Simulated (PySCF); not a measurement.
**HSe (SMILES [SeH]): levels of theory compared**

We compute a comparison of 6 runs (UB3LYP/6-31G*, UB2PLYP/cc-pVTZ, UB3LYP/cc-pVTZ, UBHLYP/cc-pVTZ, UCAM-B3LYP/cc-pVTZ, UCCSD(T)/cc-pVTZ) of HSe. Input form: a Python script.

The calculation is run with PySCF 2.14.0.

11 further runs of the same task are left out: 1 that didn't finish, 10 set aside as unsound or not needed. Runs told in other sessions of the task aren't counted.

## (1) The structure to begin with

HSe has 2 atoms, charge 0, and is taken as a doublet. As SMILES, `[SeH]`. The Se1–H2 distance was set to 1.692 Å, away from the relaxed value.

Bond lengths: Se1–H2 1.692 Å.

## (2) A single-point energy at UB3LYP/6-31G(d) (spherical functions) (run 1)

job.py

```python
from pyscf import gto, dft

mol = gto.M(
    atom='''
Se    -0.812122     0.293414    -0.410676
H      0.624700    -0.225700     0.315900
''',
    spin=1,
    charge=0,
    verbose=3,
    basis='6-31g*',
    max_memory=1860,
)

calc0 = dft.UKS(mol)
calc0.xc = 'b3lyp'
calc0.grids.level = 5
calc0.conv_tol = 1e-10
calc0.kernel()
if not calc0.converged:
    calc0 = calc0.newton().run(calc0.mo_coeff, calc0.mo_occ)

energy = calc0.e_tot
print(f'total energy: {energy:.8f} hartree')
```

Command:

```
$ OMP_NUM_THREADS=1 python job.py
```

The program printed:

```text
WARN: HOMO -0.266973652028198 >= LUMO -0.266973652028182

converged SCF energy = -2401.8382821274  <S^2> = 0.75269786  2S+1 = 2.002696
total energy: -2401.83828213 hartree
```

Wall time 3.6 s (1 thread of Arm Neoverse V1, shared host); peak memory 0.21 GiB.

## (3) A single-point energy at UB2PLYP/cc-pVTZ (run 2)

calc.py

```python
from pyscf import gto, dft, mp

mol = gto.M(
    atom='''
Se    -1.534688     0.554472    -0.776065
H      1.180512    -0.426511     0.596964
''',
    verbose=3,
    spin=1,
    basis='cc-pvtz',
    max_memory=1860,
    charge=0,
    unit='bohr',
)

mf = dft.UKS(mol, xc='0.53*HF + 0.47*B88, 0.73*LYP')
mf.conv_tol = 1e-10
mf.grids.level = 5
mf.kernel()
if not mf.converged:
    mf = mf.newton().run(mf.mo_coeff, mf.mo_occ)

pt = mp.MP2(mf, frozen=9).run()
energy = mf.e_tot + 0.27 * pt.e_corr
print('PT2 part  %.8f' % (0.27 * pt.e_corr))
print('E = %.10f Eh' % energy)
```

Command:

```
$ OMP_NUM_THREADS=1 python calc.py
```

The program printed:

```text
WARN: HOMO -0.265315476852777 >= LUMO -0.265315476852776

converged SCF energy = -2401.68482408153  <S^2> = 0.75622531  2S+1 = 2.0062156
E(UMP2) = -2401.9265872014  E_corr = -0.241763119871353
E(SCS-UMP2) = -2401.9193040999  E_corr = -0.234480018372582
PT2 part  -0.06527604
E = -2401.7501001239 Eh
```

Run time: 6.6 s. Hardware: 1 thread of Arm Neoverse V1, shared host; peak memory 0.28 GiB.

Runs 3 to 4 aren't shown in full; the table further down has their settings and results.

## (4) A single-point energy at UCAM-B3LYP/cc-pVTZ (run 5)

input.py

```python
from pyscf import gto, dft

system = gto.Mole()
system.atom = '''
Se    -1.534688     0.554472    -0.776065
H      1.180512    -0.426511     0.596964
'''
system.charge = 0
system.verbose = 4
system.spin = 1
system.basis = 'cc-pvtz'
system.unit = 'bohr'
system.max_memory = 1860
system.build()

mf = dft.UKS(system, xc='cam-b3lyp')
mf.conv_tol = 1e-10
mf.grids.level = 5
mf.kernel()
if not mf.converged:
    mf = mf.newton().run(mf.mo_coeff, mf.mo_occ)

e_tot = mf.e_tot
print('E(%s) = %.9f' % ('CAM-B3LYP', e_tot))
```

Command:

```
$ OMP_NUM_THREADS=1 python input.py
```

The program printed:

```text
PySCF version 2.14.0

[INPUT] num. atoms = 2
[INPUT] num. electrons = 35
[INPUT] charge = 0
[INPUT] spin (= nelec alpha-beta = 2S) = 1
[INPUT] symmetry False subgroup None
[INPUT] Mole.unit = bohr
[INPUT] Symbol           X                Y                Z      unit          X                Y                Z       unit  Magmom
[INPUT]  1 Se    -0.812121915472   0.293413946493  -0.410675912193 AA   -1.534688000000   0.554472000000  -0.776065000000 Bohr   0.0
[INPUT]  2 H      0.624700047618  -0.225699901407   0.315899744540 AA    1.180512000000  -0.426511000000   0.596964000000 Bohr   0.0

nuclear repulsion = 10.6354706436638
number of shells = 16
number of NR pGTOs = 127
number of NR cGTOs = 57
basis = cc-pvtz
ecp = {}

[... 33 lines left out ...]
WARN: beta  nocc = 17  HOMO -0.27882805747529 >= LUMO -0.27882805556345
[... 46 lines left out ...]
converged SCF energy = -2402.27006097139  <S^2> = 0.75361849  2S+1 = 2.0036152
E(CAM-B3LYP) = -2402.270060971
```

Run time: 11 s. Hardware: 1 thread of Arm Neoverse V1, shared host; peak memory 0.28 GiB.

## (5) A single-point energy at UCCSD(T)/cc-pVTZ (run 6)

calc.py

```python
from pyscf import gto, scf, cc

molecule = gto.M(
    atom='''
Se      -0.812122       0.293414      -0.410676
H        0.624700      -0.225700       0.315900
''',
    charge=0,
    max_memory=1860,
    basis='cc-pvtz',
    spin=1,
    verbose=3,
)

mf = scf.UHF(molecule)
mf.conv_tol = 1e-10
mf.kernel()
if not mf.converged:
    mf = mf.newton().run(mf.mo_coeff, mf.mo_occ)

mycc = cc.CCSD(mf, frozen=9)
mycc.kernel()
e_t = mycc.ccsd_t()
e_final = mycc.e_tot + e_t
print('E(%s) = %.9f' % ('CCSD(T)', e_final))
```

Command:

```
$ OMP_NUM_THREADS=1 python calc.py
```

The program printed:

```text
converged SCF energy = -2400.4377436711  <S^2> = 0.7646482  2S+1 = 2.0145949
E(UCCSD) = -2400.654596900037  E_corr = -0.2168532289335567
UCCSD(T) correction = -0.00786133585246114
E(CCSD(T)) = -2400.662458236
```

Wall time 13 s (1 thread of Arm Neoverse V1, shared host); peak memory 0.32 GiB.

## (6) All runs side by side

| run | level | frozen core orbitals | integration grid | energy (Eh) | dipole moment (D) of the reference | HOMO energy (eV) | LUMO energy (eV) | wall time |
| --- | --- | --- | --- | --- | --- | --- | --- | --- |
| 1 | UB3LYP/6-31G* (spherical functions) | – | 5 | -2401.838282 | 0.54 | -6.65 | -4.81 | 3.6 s |
| 2 | UB2PLYP/cc-pVTZ | 9 | 5 | -2401.750100 | 0.46 | -7.95 | -2.92 | 6.6 s |
| 3 | UB3LYP/cc-pVTZ | – | 5 | -2402.185301 | 0.43 | -6.77 | -4.84 | 6 s |
| 4 | UBHLYP/cc-pVTZ | – | 5 | -2402.134851 | 0.47 | -8.03 | -3.36 | 6 s |
| 5 | UCAM-B3LYP/cc-pVTZ | – | 5 | -2402.270061 | 0.47 | -8.33 | -3.33 | 11 s |
| 6 | UCCSD(T)/cc-pVTZ | 9 | – | -2400.662458 | 0.51 | -9.61 | -0.12 | 13 s |

## (7) Summary of results

| quantity | value |
| --- | --- |
| run 6: total energy | -2400.66246 Eh |
| run 6: dipole moment (Hartree–Fock density) | 0.51 D |
| run 6: HOMO energy (Hartree–Fock orbitals) (highest over α and β) | -9.61 eV |
| run 6: LUMO energy (Hartree–Fock orbitals) (lowest over α and β) | -0.12 eV |
| run 6: correlation energy (9 core orbitals frozen) | -224.7 mEh |
| run 6: (T) correction | -7.86 mEh |
| run 6: ⟨S²⟩ of the reference determinant | 0.765 |
| run 6: T1 diagnostic | 0.009 |

**Reading.** Over runs 1, 2, 3, 4, 5 the dipole moment (its size) runs from 0.43 D (UB3LYP/cc-pVTZ) to 0.54 D (UB3LYP/6-31G*). Totals of different functionals can't be ranked against each other. All runs together took 46 s, the longest 13 s.
